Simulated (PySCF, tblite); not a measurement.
**C₄H₁₀Ge₂O₂: geometry, infrared bands and NMR shifts**

What infrared bands and NMR shifts should C₄H₁₀Ge₂O₂ (`C=C[C]([GeH3])([GeH3])OC=O`) show?

Computed with tblite 0.8.0 and PySCF 2.14.0, with density-fitted response routines of our own, on a single molecule in the gas phase. Atoms count from 0, in the outputs and in this text.

**1. The molecule as given**

18 atoms, charge 0, multiplicity 1; geometry from: force field or distance geometry start.

Bonds of the start (Å): C0–C1 1.31, C1–C2 1.50, C2–Ge3 1.96, C2–Ge4 1.93, C2–O5 1.40, O5–C6 1.40, C6–O7 1.26, C0–H8 1.10, C0–H9 1.07, C1–H10 1.10, Ge3–H11 1.55, Ge3–H12 1.55, Ge3–H13 1.55, Ge4–H14 1.53, Ge4–H15 1.55, Ge4–H16 1.55, C6–H17 1.08.

**2. Relaxing the molecule with GFN2-xTB**

The job: settings as JSON, then the geometry in Å.

```
{"job": {"kind": "relax", "xc": "GFN2-xTB", "basis": "xTB"}, "charge": 0, "multiplicity": 1}
C     -1.161000    -0.531600    -1.854500
C     -0.545200    -0.879400    -0.756600
C      0.239000     0.054300     0.115500
Ge     2.118300    -0.302000    -0.296900
Ge    -0.012800    -0.399600     1.978200
O      0.037000     1.402200    -0.196500
C     -1.244200     1.971800    -0.120900
O     -2.243200     1.291500     0.229400
H     -1.692300    -1.335300    -2.384100
H     -1.209500     0.453600    -2.258900
H     -0.571500    -1.928500    -0.416800
H      2.465300    -1.731200     0.178500
H      3.029100     0.728200     0.426500
H      2.282200    -0.131100    -1.831200
H      0.287200     0.754400     2.943800
H      0.986300    -1.536900     2.328500
H     -1.455400    -0.894400     2.274900
H     -1.318100     3.020400    -0.370500
```

Run with:

```
$ OMP_NUM_THREADS=1 python probes_run.py task.json out
```

The driver reads the jobs from task.json and runs them one after another.

**Question.** This job is followed by: GFN2-xTB harmonic vibrations, gas phase; GIAO PBE0/pcSseg-1 NMR shielding, non-relativistic, gas phase. Predict these results of the whole session: strongest single infrared mode (GFN2-xTB); zero-point energy (GFN2-xTB); ¹³C shifts against TMS (PBE0/pcSseg-1); ¹H shifts against TMS (PBE0/pcSseg-1, means over atoms taken as alike); ⁷³Ge shifts against GeMe4 (PBE0/pcSseg-1, means over atoms taken as alike); ¹⁷O shifts against H2O (PBE0/pcSseg-1).

The runs gave:

| quantity | value |
| --- | --- |
| strongest single infrared mode (GFN2-xTB) | 2091 cm⁻¹, 483 km/mol |
| zero-point energy (GFN2-xTB) | 72.5 kcal/mol |
| ¹³C shifts against TMS (PBE0/pcSseg-1) | 169.1, 145.3, 110.3, 74.1 ppm |
| ¹H shifts against TMS (PBE0/pcSseg-1, means over atoms taken as alike) | 8.27, 6.28, 5.21, 5.12, 4.04 ppm |
| ⁷³Ge shifts against GeMe4 (PBE0/pcSseg-1, means over atoms taken as alike) | -202 ppm |
| ¹⁷O shifts against H2O (PBE0/pcSseg-1) | 427.3, 218.7 ppm |

The optimisation took 92 steps and gained 0.868 eV; among the close pairs (by a distance rule), O5–C6 changed most, from 1.404 to 1.301 Å. No mode is imaginary among the 48: a minimum at this level. The strongest single mode, at 2091 cm⁻¹, moves mainly H16. Unscaled tight-binding wavenumbers are off by several per cent, some by more. Its intensities can rank the bands wrongly. At PBE0/pcSseg-1: Shielding is most anisotropic at O7 (span 664 ppm, paramagnetic term -496 ppm). Spin-orbit coupling is left out, which matters for shieldings and couplings at and beside the heavy atoms.

Wall time with 18 atoms in the input: PBE0/pcSseg-1 NMR shielding in PySCF, 1.7 min, on one thread of Arm Neoverse N1. The hosts were shared with other jobs.
